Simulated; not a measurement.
# Ta2C: a trial structure relaxed, part 3 of 3

Aim: relax Ta2C from this start, anti-BaN2 type (C2/c, No. 15), and see where it ends.

DFT PBE, scalar-relativistic, plane waves, PAW. The steps go on from the part before.

## 4. Relaxing cell and atoms

File input.yaml:

```yaml
crystal:
  lattice:
    - [-2.7670996649, 2.7670996649, 2.563417338]
    - [2.7670996649, -2.7670996649, 2.563417338]
    - [2.7670996649, 2.7670996649, -2.563417338]
  atoms:
    - { symbol: Ta, position: [0.3242534618, 0.8242534618, 0.1485069236] }
    - { symbol: Ta, position: [0.8242534618, 0.6757465382, 0.5] }
    - { symbol: Ta, position: [0.6757465382, 0.1757465382, 0.8514930764] }
    - { symbol: Ta, position: [0.1757465382, 0.3242534618, 0.5] }
    - { symbol: C, position: [0.25, 0.25, 0.0] }
    - { symbol: C, position: [0.75, 0.75, 0.0] }
basis:
  ecutwfc: 420
kpoints:
  mp_grid: { grid: [10, 10, 10] }
hamiltonian:
  xc: pbe
scf:
  occupations: { method: gaussian, width: 0.1 }
output:
  forces: true
  stress: true
  eigenvalues: true
relax:
  adjacent_minimum: "off"
  f_tol: 0.01
  max_steps: 80
  cell: { stress_tol: 0.05 }
```

On the command line:

```bash
$ dft run input.yaml --threads 1 --pin off --max-ram 2560MiB --backend cpu --events-out ev --progress --plain --runs-dir out
```

Output:

```text
Warning: RAYON_NUM_THREADS=1 ignored (pool sized by the plan → 1); use --threads N
Engine: dft, x86_64-unknown-linux-gnu
Pseudopotentials: kind: paw
Pseudopotential: Ta, paw, valence charge 13, recommended cutoff 420 eV (normal), Ta.paw
Pseudopotential: C, paw, valence charge 4, recommended cutoff 420 eV (normal), C.paw
Functional definition: PBE
  parameter kappa = 0.804
  parameter beta = 0.06672455060314922
  exchange = pbe_x(kappa = kappa, mu = beta*pi^2/3)
  correlation = pbe_c(beta = beta)
Crystal: 6 atoms, lattice volume = 78.511 Å³
Basis set: ecut = 420 eV, 1529 PW (Γ), exchange–correlation on 64×64×64 points (8 copies of the dense FFT grid, shifted against one another)
Bands: 36, of which v1, the nominal top of the filled ones, is band 30 counted from 1 (29 counted from 0)
Symmetry: 16 space group operations
Space group: I4/mcm (ITA 140), of the structure as read, at distance tolerance 4.3e-5 Å
k-points: 102 of 1000
Non-local potential: Ta, projectors of the file, l = 0: 3, l = 1: 2, l = 2: 2, l = 3: 1
Non-local potential: C, projectors of the file, l = 0: 2, l = 1: 2, l = 2: 1
PAW form: soft (Blöchl's): semilocal exchange-correlation on the pseudo side does not see the compensation charge
PAW one-centre angular grid: Ta, 590 points (default); XC on 64 Gauss nodes
PAW one-centre angular grid: C, 110 points (default); XC on 64 Gauss nodes
Initial density: superposition of atomic densities (neutral atoms: chi_scale 0, normalization atom), corrected by the library's trained network
Initial wavefunctions: pseudopotential atomic-orbital guess
Functional: x = pbe(κ = 0.804, μ = 0.2195149727645171), c = pbe(β = 0.06672455060314922)
SCF iter   1: F=—  HF=-40231.595490 eV  |F-HF|=—  |Δ(HF+E_count)|=         —  Δρ=9.85e-3  dr2=1.05e-1  ethr=1.77e-3  ⟨swp⟩=4.9  Hψ=14372  notcnv=0
preconditioner: auto → Kerker (q_TF=auto, 2.609 Å⁻¹)  [metal: Δε(μ)=0.010 eV  Ē_g=6.440 eV  σ=0.100 eV  W_gap=0.06  n_scr=18 (ndim 8)  ℏωp=22.2 eV  f_vac=0.000  D(μ)=2.87/eV (n_scr^D=18)]
SCF iter   2: F=—  HF=-40231.577745 eV  |F-HF|=—  |Δ(HF+E_count)|=   1.77e-2  Δρ=3.64e-3  dr2=8.92e-3  ethr=1.75e-4  ⟨swp⟩=1.9  Hψ=4875  notcnv=0  defer=1
SCF iter   3: F=—  HF=-40231.576473 eV  |F-HF|=—  |Δ(HF+E_count)|=   1.27e-3  Δρ=1.51e-3  dr2=1.55e-3  ethr=1.49e-5  ⟨swp⟩=2.0  Hψ=4039  notcnv=0  defer=1
SCF iter   4: F=—  HF=-40231.576124 eV  |F-HF|=—  |Δ(HF+E_count)|=   3.49e-4  Δρ=2.12e-4  dr2=2.29e-5  ethr=2.59e-6  ⟨swp⟩=2.0  Hψ=4977  notcnv=0  defer=1
SCF iter   5: F=—  HF=-40231.576116 eV  |F-HF|=—  |Δ(HF+E_count)|=   7.97e-6  Δρ=4.76e-5  dr2=2.45e-6  ethr=3.82e-8  ⟨swp⟩=2.0  Hψ=5005  notcnv=0  defer=1
SCF iter   6: F=-40231.576115 eV  HF=-40231.576115 eV  |F-HF|=4.37e-11  |Δ(HF+E_count)|=   3.34e-7  Δρ=5.32e-6  dr2=1.35e-8  ethr=1.67e-10  ⟨swp⟩=8.4  Hψ=17311  notcnv=0
SCF 1 converged in 6 iterations: F = -40231.576115 eV  dr2 = 1.35e-8
relax step   1: F+E_penalty+E_count = -40231.57611532 eV  Δ(F+E_penalty+E_count) = +0.000e0 eV  max|allowed force component| = 6.085e-2 eV/Å  Δτ_max = 0.0000 Å  P = +0.125 GPa  Ω = 78.511 Å³  (6 SCF iters, dr2 threshold 1.00e-7 eV, accepted)
Crystal: 6 atoms, lattice volume = 78.431 Å³
Initial density: handed on by an earlier stage of this run
Initial wavefunctions: those handed on with the density
iter 1 solved again at ethr=6.47e-6 eV; its pass at ethr=3.10e-3 eV (dr2=3.88e-3 eV) is discarded
SCF iter   1: F=—  HF=-40231.577243 eV  |F-HF|=—  |Δ(HF+E_count)|=         —  Δρ=1.98e-3  dr2=3.74e-3  ethr=6.47e-6  ⟨swp⟩=2.0  Hψ=15968  notcnv=0
preconditioner: auto → Kerker (q_TF=auto, 2.609 Å⁻¹)  [metal: Δε(μ)=0.011 eV  Ē_g=6.469 eV  σ=0.100 eV  W_gap=0.06  n_scr=18 (ndim 8)  ℏωp=22.2 eV  f_vac=0.000  D(μ)=2.94/eV (n_scr^D=18)]
SCF iter   2: F=—  HF=-40231.576682 eV  |F-HF|=—  |Δ(HF+E_count)|=   5.61e-4  Δρ=1.09e-3  dr2=9.49e-4  ethr=6.23e-6  ⟨swp⟩=1.4  Hψ=3777  notcnv=0
SCF iter   3: F=—  HF=-40231.576466 eV  |F-HF|=—  |Δ(HF+E_count)|=   2.17e-4  Δρ=2.98e-4  dr2=1.21e-4  ethr=1.58e-6  ⟨swp⟩=2.1  Hψ=4243  notcnv=0
SCF iter   4: F=—  HF=-40231.576431 eV  |F-HF|=—  |Δ(HF+E_count)|=   3.51e-5  Δρ=6.85e-5  dr2=2.37e-6  ethr=2.02e-7  ⟨swp⟩=2.0  Hψ=4939  notcnv=0
SCF iter   5: F=-40231.576430 eV  HF=-40231.576430 eV  |F-HF|=9.54e-8  |Δ(HF+E_count)|=   3.91e-7  Δρ=1.10e-5  dr2=1.27e-7  ethr=3.86e-10  ⟨swp⟩=7.3  Hψ=17221  notcnv=0
SCF 2 converged in 5 iterations: F = -40231.576430 eV  dr2 = 1.27e-7
relax step   2: F+E_penalty+E_count = -40231.57643004 eV  Δ(F+E_penalty+E_count) = -3.147e-4 eV  max|allowed force component| = 5.239e-2 eV/Å  Δτ_max = 0.0121 Å  P = +0.264 GPa  Ω = 78.431 Å³  energy of the carried Pulay correction = +8.686e-5 eV  (5 SCF iters, dr2 threshold 2.31e-7 eV, accepted)
Crystal: 6 atoms, lattice volume = 78.589 Å³
iter 1 solved again at ethr=9.92e-7 eV; its pass at ethr=3.10e-3 eV (dr2=5.95e-4 eV) is discarded
SCF iter   1: F=—  HF=-40231.577268 eV  |F-HF|=—  |Δ(HF+E_count)|=         —  Δρ=8.51e-4  dr2=5.88e-4  ethr=9.92e-7  ⟨swp⟩=3.0  Hψ=18228  notcnv=0
preconditioner: auto → Kerker (q_TF=auto, 2.608 Å⁻¹)  [metal: Δε(μ)=0.009 eV  Ē_g=6.464 eV  σ=0.100 eV  W_gap=0.05  n_scr=18 (ndim 8)  ℏωp=22.2 eV  f_vac=0.000  D(μ)=3.05/eV (n_scr^D=18)]
SCF iter   2: F=—  HF=-40231.577179 eV  |F-HF|=—  |Δ(HF+E_count)|=   8.85e-5  Δρ=5.00e-4  dr2=1.90e-4  ethr=9.80e-7  ⟨swp⟩=1.0  Hψ=3672  notcnv=0
SCF iter   3: F=—  HF=-40231.577118 eV  |F-HF|=—  |Δ(HF+E_count)|=   6.10e-5  Δρ=1.20e-4  dr2=2.27e-5  ethr=3.17e-7  ⟨swp⟩=2.1  Hψ=4637  notcnv=0
SCF iter   4: F=—  HF=-40231.577114 eV  |F-HF|=—  |Δ(HF+E_count)|=   4.54e-6  Δρ=3.53e-5  dr2=9.44e-7  ethr=3.78e-8  ⟨swp⟩=2.0  Hψ=4987  notcnv=0
SCF iter   5: F=-40231.577113 eV  HF=-40231.577113 eV  |F-HF|=2.78e-8  |Δ(HF+E_count)|=   2.22e-7  Δρ=7.73e-6  dr2=5.15e-8  ethr=7.72e-10  ⟨swp⟩=6.4  Hψ=14573  notcnv=0
SCF 3 converged in 5 iterations: F = -40231.577113 eV  dr2 = 5.15e-8
relax step   3: F+E_penalty+E_count = -40231.57711336 eV  Δ(F+E_penalty+E_count) = -6.833e-4 eV  max|allowed force component| = 6.760e-4 eV/Å  Δτ_max = 0.0053 Å  P = -0.236 GPa  Ω = 78.589 Å³  energy of the carried Pulay correction = -8.492e-5 eV  (5 SCF iters, dr2 threshold 4.63e-7 eV, accepted)
Crystal: 6 atoms, lattice volume = 78.490 Å³
iter 1 solved again at ethr=1.55e-8 eV; its pass at ethr=3.10e-3 eV (dr2=9.28e-6 eV) is discarded
SCF iter   1: F=—  HF=-40231.577270 eV  |F-HF|=—  |Δ(HF+E_count)|=         —  Δρ=1.05e-4  dr2=7.95e-6  ethr=1.55e-8  ⟨swp⟩=3.6  Hψ=20471  notcnv=0
preconditioner: auto → Kerker (q_TF=auto, 2.609 Å⁻¹)  [metal: Δε(μ)=0.011 eV  Ē_g=6.470 eV  σ=0.100 eV  W_gap=0.06  n_scr=18 (ndim 8)  ℏωp=22.2 eV  f_vac=0.000  D(μ)=3.04/eV (n_scr^D=18)]
SCF iter   2: F=—  HF=-40231.577259 eV  |F-HF|=—  |Δ(HF+E_count)|=   1.19e-5  Δρ=4.65e-5  dr2=1.34e-6  ethr=1.33e-8  ⟨swp⟩=2.0  Hψ=4864  notcnv=0
SCF iter   3: F=—  HF=-40231.577258 eV  |F-HF|=—  |Δ(HF+E_count)|=   2.72e-7  Δρ=1.54e-5  dr2=1.74e-7  ethr=2.23e-9  ⟨swp⟩=2.0  Hψ=4874  notcnv=0
SCF iter   4: F=-40231.577258 eV  HF=-40231.577258 eV  |F-HF|=6.84e-10  |Δ(HF+E_count)|=   5.92e-8  Δρ=2.36e-6  dr2=3.58e-9  ethr=2.38e-10  ⟨swp⟩=4.1  Hψ=11719  notcnv=0
SCF 4 converged in 4 iterations: F = -40231.577258 eV  dr2 = 3.58e-9
relax step   4: F+E_penalty+E_count = -40231.57725820 eV  Δ(F+E_penalty+E_count) = -1.448e-4 eV  max|allowed force component| = 3.038e-3 eV/Å  Δτ_max = 0.0002 Å  P = +0.105 GPa  Ω = 78.490 Å³  energy of the carried Pulay correction = +2.219e-5 eV  (4 SCF iters, dr2 threshold 1.43e-7 eV, accepted)
Crystal: 6 atoms, lattice volume = 78.520 Å³
iter 1 solved again at ethr=3.41e-9 eV; its pass at ethr=3.10e-3 eV (dr2=2.04e-6 eV) is discarded
SCF iter   1: F=—  HF=-40231.577250 eV  |F-HF|=—  |Δ(HF+E_count)|=         —  Δρ=5.54e-5  dr2=2.20e-6  ethr=3.41e-9  ⟨swp⟩=2.5  Hψ=18751  notcnv=0
preconditioner: auto → Kerker (q_TF=auto, 2.609 Å⁻¹)  [metal: Δε(μ)=0.013 eV  Ē_g=6.468 eV  σ=0.100 eV  W_gap=0.07  n_scr=18 (ndim 8)  ℏωp=22.2 eV  f_vac=0.000  D(μ)=3.04/eV (n_scr^D=18)]
SCF iter   2: F=—  HF=-40231.577239 eV  |F-HF|=—  |Δ(HF+E_count)|=   1.10e-5  Δρ=3.00e-5  dr2=6.32e-7  ethr=3.41e-9  ⟨swp⟩=1.9  Hψ=4458  notcnv=0
SCF iter   3: F=—  HF=-40231.577238 eV  |F-HF|=—  |Δ(HF+E_count)|=   1.79e-7  Δρ=7.30e-6  dr2=5.46e-8  ethr=1.05e-9  ⟨swp⟩=2.5  Hψ=5141  notcnv=0
SCF iter   4: F=-40231.577238 eV  HF=-40231.577238 eV  |F-HF|=3.06e-10  |Δ(HF+E_count)|=   1.37e-8  Δρ=1.56e-6  dr2=1.39e-9  ethr=7.50e-11  ⟨swp⟩=4.0  Hψ=11679  notcnv=0
SCF 5 converged in 4 iterations: F = -40231.577238 eV  dr2 = 1.39e-9
relax step   5: F+E_penalty+E_count = -40231.57723848 eV  Δ(F+E_penalty+E_count) = +1.972e-5 eV  max|allowed force component| = 9.898e-6 eV/Å  Δτ_max = 0.0002 Å  P = -0.000 GPa  Ω = 78.520 Å³  energy of the carried Pulay correction = -1.051e-5 eV  (4 SCF iters, dr2 threshold 4.50e-8 eV, accepted)
Initial wavefunctions: pseudopotential atomic-orbital guess (no wavefunctions were taken with the density)
iter 1 solved again at ethr=1.03e-8 eV; its pass at ethr=3.10e-3 eV (dr2=6.19e-6 eV) is discarded
SCF iter   1: F=—  HF=-40231.577249 eV  |F-HF|=—  |Δ(HF+E_count)|=         —  Δρ=6.65e-5  dr2=7.29e-8  ethr=1.03e-8  ⟨swp⟩=4.0  Hψ=26316  notcnv=0
preconditioner: auto → Kerker (q_TF=auto, 2.609 Å⁻¹)  [metal: Δε(μ)=0.013 eV  Ē_g=6.468 eV  σ=0.100 eV  W_gap=0.07  n_scr=18 (ndim 8)  ℏωp=22.2 eV  f_vac=0.000  D(μ)=3.05/eV (n_scr^D=18)]
SCF iter   2: F=—  HF=-40231.577243 eV  |F-HF|=—  |Δ(HF+E_count)|=   6.08e-6  Δρ=3.38e-5  dr2=1.90e-8  ethr=1.22e-10  ⟨swp⟩=1.7  Hψ=4073  notcnv=0
SCF iter   3: F=—  HF=-40231.577244 eV  |F-HF|=—  |Δ(HF+E_count)|=   1.59e-6  Δρ=3.63e-7  dr2=1.20e-10  ethr=3.17e-11  ⟨swp⟩=1.0  Hψ=3672  notcnv=0
SCF iter   4: F=-40231.577244 eV  HF=-40231.577244 eV  |F-HF|=7.28e-12  |Δ(HF+E_count)|=  3.64e-11  Δρ=1.71e-7  dr2=2.16e-11  ethr=1.00e-12  ⟨swp⟩=6.5  Hψ=13396  notcnv=0
SCF 6 converged in 4 iterations: F = -40231.577244 eV  dr2 = 2.16e-11
relax step   6: F+E_penalty+E_count = -40231.57724426 eV  Δ(F+E_penalty+E_count) = -5.781e-6 eV  max|allowed force component| = 1.976e-5 eV/Å  Δτ_max = 0.0000 Å  P = +0.000 GPa  Ω = 78.520 Å³  stress off target by 7.31e-3 GPa  SCF on the basis re-selected at this cell (its energy is not comparable with the rows above)  (4 SCF iters)
basis re-selected at this cell: Δ(F+E_penalty+E_count) = -5.781e-6 eV, ΔP = +0.000 GPa vs the last step (what re-selecting the basis moved, of the pressure what is left beyond the Pulay correction that the steps carried, after the strain that the cell walked since its last selection, with what the two solves' SCF thresholds leave and, on support functions, any second-order correction that the steps lacked; it is no measure of the basis error at this ecutwfc). This SCF's stress stands 7.31e-3 GPa from its target on what of the cell is left free (relax.cell.stress_tol is 5.00e-2 GPa) and its largest allowed force component is 1.98e-5 eV/Å (relax.f_tol is 1.00e-2 eV/Å): within both
SCF converged after 4 iterations
Free energy (F): -40231.577244 eV
Harris-Foulkes:  -40231.577244 eV  (|F-HF|=7.28e-12)
Internal energy: -40231.562018 eV  (E = F + TS)
E sigma→0 (E₀):  -40231.569631 eV
Entropy (-TS):   -0.015226 eV (-2.538 meV/atom)
Fermi energy:    19.900815 eV
--- Per-component energies (eV) ---
  E_band       = -299.041144
  E_kinetic    = 1642.853060
  E_local      = -2108.864346  (includes V_loc(G=0)·N_el)
  E_nonlocal   = 111.709129
  E_hartree    = 730.113070
  E_xc         = -972.529208
  E_vxc        = -938.897735  (∫ρ·V_xc dr)
  E_paw        = -33785.223768  (= ΣΔE_a)
  E_vpaw       = -466.067891  (= ΣTr[D̂ρ^β])
  E_aug_tail   = 0.000503  (compensation charges beyond the density's cutoff)
  E_ewald      = -5849.620459
  E_smearing   = -0.015226  (= −TS)
  E_closure    = -0.000000  (closes the sum)
  Σ components = -40231.577244   (vs F -40231.577244, Δ=0.00e0)
--- Forces (eV/Å), atoms counted from 1 ---
  atom   1  Ta    -0.00001976    -0.00001976    -0.00000000
  atom   2  Ta     0.00001976    -0.00001976    -0.00000000
  atom   3  Ta     0.00001976     0.00001976     0.00000000
  atom   4  Ta    -0.00001976     0.00001976     0.00000000
  atom   5  C      0.00000000    -0.00000000    -0.00000000
  atom   6  C     -0.00000000    -0.00000000     0.00000000
  max |Σ_I F_I| component: 9.02e-17 eV/Å
--- Stress (GPa, compression-positive) ---
        0.004068      -0.000000      -0.000000
       -0.000000       0.004068       0.000000
       -0.000000       0.000000      -0.007313
  P = ⅓ Tr σ = 0.0003 GPa (0.003 kbar)
--- Band table (eV; the first three rows and the last of 102) ---
  k-point 0: bands = ["-47.9258", "-47.8121", "-47.7642", "-47.7642", "-14.9284", "-14.8081", "-14.8081", "-14.7321", "-14.7321", "-14.6843", "-14.3758", "-14.2081", "-14.0825", "-14.0378", "-13.8127", "-13.8127", "6.2632", "8.8449", "14.3154", "14.9906", "15.5838", "15.5838", "16.0836", "16.2710", "16.2710", "17.4024", "17.4024", "18.4993", "18.5491", "19.6286", "21.1955", "21.3491", "22.6364", "22.6364", "22.7713", "23.2600"]
  k-point 1: bands = ["-47.9219", "-47.8138", "-47.7666", "-47.7643", "-14.9306", "-14.8191", "-14.8087", "-14.7471", "-14.7241", "-14.6413", "-14.3518", "-14.1963", "-14.1082", "-14.0379", "-13.8486", "-13.8149", "6.3595", "8.9027", "14.0527", "14.6865", "15.8436", "15.8518", "16.1267", "16.1425", "16.3207", "17.1794", "17.3911", "18.4872", "18.6549", "19.6149", "21.0864", "21.1044", "22.1460", "22.6754", "23.1327", "23.4740"]
  k-point 2: bands = ["-47.9108", "-47.8179", "-47.7736", "-47.7643", "-14.9202", "-14.8461", "-14.8104", "-14.7436", "-14.7064", "-14.5660", "-14.3061", "-14.1767", "-14.1664", "-14.0386", "-13.9377", "-13.8249", "6.6255", "9.0621", "13.5876", "14.2381", "15.7961", "15.9306", "16.1601", "16.2006", "16.5186", "17.2025", "17.3488", "18.2518", "18.9105", "19.8158", "20.5226", "20.9007", "21.6675", "22.7103", "23.1147", "23.5136"]
  k-point 101: bands = ["-47.8412", "-47.8264", "-47.8264", "-47.7734", "-15.1304", "-14.9646", "-14.9508", "-14.6200", "-14.6091", "-14.6091", "-14.1850", "-14.0774", "-14.0522", "-14.0522", "-13.8960", "-13.8960", "8.4856", "10.4089", "12.1233", "13.1515", "13.1515", "14.6791", "14.6791", "16.5921", "17.7310", "18.8399", "18.9649", "19.1937", "19.1937", "19.4436", "19.6924", "19.8701", "20.1361", "20.1361", "22.0002", "22.7147"]
--- Relaxed structure (5 steps of the walk, 5 accepted, 1 SCFs on fresh bases) ---
  F+E_penalty+E_count = -40231.57724426 eV   max|allowed force component| = 1.976e-5 eV/Å   (the final SCF, on the basis selected at the relaxed cell)
  cell:  # Å, volume = 78.5204 Å³
    - [-2.7679680581802115, 2.7679680581802115, 2.562125409302931]
    - [2.7679680581802115, -2.7679680581802115, 2.562125409302931]
    - [2.7679680581802115, 2.7679680581802115, -2.562125409302931]
  atoms:
    - { symbol: Ta, position: [0.32512391622975456, 0.8251239162297548, 0.15024783245950915] }
    - { symbol: Ta, position: [0.8251239162297548, 0.6748760837702455, 0.5] }
    - { symbol: Ta, position: [0.6748760837702455, 0.17487608377024544, 0.849752167540491] }
    - { symbol: Ta, position: [0.17487608377024547, 0.32512391622975456, 0.5] }
    - { symbol: C, position: [0.25000000000000006, 0.25000000000000006, 1.5509501352120257e-20] }
    - { symbol: C, position: [0.7500000000000001, 0.7500000000000001, 1.550950135212031e-20] }
```

It took 40 s on 1 thread of Intel Xeon 6975P-C (Granite Rapids), shared host; peak memory 0.56 GiB.

The steps of the relaxation:

```csv
step,energy from step 1 (eV/cell),largest force component (eV/Å),pressure (GPa),volume (Å³)
1,0.0000,0.0608,0.12,78.51
2,-0.0003,0.0524,0.26,78.43
3,-0.0010,0.0007,-0.24,78.59
4,-0.0011,0.0030,0.10,78.49
5,-0.0011,0.0000,0.00,78.52
6,-0.0011,0.0000,0.00,78.52
```

Step 1 is the start. Step 6 repeats the geometry before it on a plane-wave basis chosen anew for that cell, so its energy need not be comparable with the rows above.

Lengths and angles in the start's conventional setting:

|  | before | after | change |
| --- | --- | --- | --- |
| a (Å) | 5.534 | 5.536 | 0.0 % |
| b (Å) | 5.534 | 5.536 | 0.0 % |
| c (Å) | 5.127 | 5.124 | -0.1 % |
| volume (Å³/atom) | 13.09 | 13.09 | 0.0 % |
| shortest distance (Å) | 2.410 | 2.412 | +0.1 % |
| space group (0.01 Å) | I4/mcm | I4/mcm | same |

The run keeps the 16 symmetry operations of the start, so it could not have lowered the symmetry.

## 5. Changing settings: pseudopotentials.kind nc, occupations.width 0.15

File input.yaml:

```yaml
crystal:
  lattice:
    - [-2.7679680582, 2.7679680582, 2.5621254093]
    - [2.7679680582, -2.7679680582, 2.5621254093]
    - [2.7679680582, 2.7679680582, -2.5621254093]
  atoms:
    - { symbol: Ta, position: [0.3251239162, 0.8251239162, 0.1502478325] }
    - { symbol: Ta, position: [0.8251239162, 0.6748760838, 0.5] }
    - { symbol: Ta, position: [0.6748760838, 0.1748760838, 0.8497521675] }
    - { symbol: Ta, position: [0.1748760838, 0.3251239162, 0.5] }
    - { symbol: C, position: [0.25, 0.25, 0.0] }
    - { symbol: C, position: [0.75, 0.75, 0.0] }
basis:
  ecutwfc: 420
kpoints:
  mp_grid: { grid: [10, 10, 10] }
hamiltonian:
  xc: pbe
  pseudopotentials: { kind: nc }
scf:
  occupations: { method: gaussian, width: 0.15 }
output:
  forces: true
  eigenvalues: true
  stress: true
```

On the command line:

```bash
$ dft run input.yaml --threads 1 --pin off --max-ram 2560MiB --backend cpu --events-out ev --progress --plain --runs-dir out
```

Output (excerpt; [...] marks lines left out):

```text
Warning: basis.ecutwfc = 420 eV is below the records' recommended 1115.666836 eV, and the density's cutoff is lower with it unless basis.ecutrho_ratio is high enough to keep the records' density cutoff: compare with a run at a higher cutoff
Warning: RAYON_NUM_THREADS=1 ignored (pool sized by the plan → 1); use --threads N
[...]
Pseudopotentials: kind: nc
Pseudopotential: Ta, nc, valence charge 27, recommended cutoff 1000 eV (normal), Ta.nc.paw
Pseudopotential: C, nc, valence charge 4, recommended cutoff 1115.666836 eV (normal), C.nc.paw
Functional definition: PBE
[...]
--- Forces (eV/Å), atoms counted from 1 ---
  atom   1  Ta     0.67976905     0.67976905     0.00000000
  atom   2  Ta    -0.67976905     0.67976905    -0.00000000
  atom   3  Ta    -0.67976905    -0.67976905     0.00000000
  atom   4  Ta     0.67976905    -0.67976905     0.00000000
  atom   5  C      0.00000000     0.00000000    -0.00000000
  atom   6  C     -0.00000000     0.00000000     0.00000000
[...]
--- Stress (GPa, compression-positive) ---
      -47.921527       0.000000      -0.000000
        0.000000     -47.921527       0.000000
       -0.000000       0.000000     -46.194478
  P = ⅓ Tr σ = -47.3458 GPa (-473.458 kbar)
--- Band table (eV; the first three rows and the last of 102) ---
[...]
```

Wall time 19 s (1 thread of Intel Xeon 6975P-C (Granite Rapids), shared host); peak memory 0.55 GiB.

| run | ending | energy change | pressure (GPa) | gap (eV) | force (eV/Å) | cycles | time |
| --- | --- | --- | --- | --- | --- | --- | --- |
| step 4 | converged | - | 0.0 | 0.00 | 0.00 | - | 40 s |
| variant | converged | not comparable | -47.3 | 0.00 | 0.96 | 13 | 19 s |

After a change of potentials the difference of the totals has no physical meaning; the pressure goes from 0.0 to -47.3 GPa and the largest force goes from 0.00 to 0.96 eV/Å. The smearing changed too. The cutoff is far under what these potentials recommend, so these values carry a basis error that can be large.

## 6. Results

The summary covers parts 1 to 3. Changes of volume or cell count from the first structure of part 1.

Formation energies count from the elements, computed with the same settings in runs not shown here.

```
                          quantity                                                                      value
               cell (conventional)  a = 5.536 Å, b = 5.536 Å, c = 5.124 Å, α = 90.00°, β = 90.00°, γ = 90.00°
                       space group                                                           I4/mcm (No. 140)
                            volume                                                              13.09 Å³/atom
                   gap on the mesh                                                               none (metal)
formation energy from the elements                                                             -0.113 eV/atom
```

What this shows: The structure ended in another space group than at the start: C2/c to I4/mcm. With -0.11 eV/atom it lies under the elements, which doesn't yet make it stable against other compounds of them. The runs treat Ta without spin-orbit coupling. Where forces pass 15 eV/Å atoms stand far too close, the PAW spheres overlap strongly and those numbers are rough.
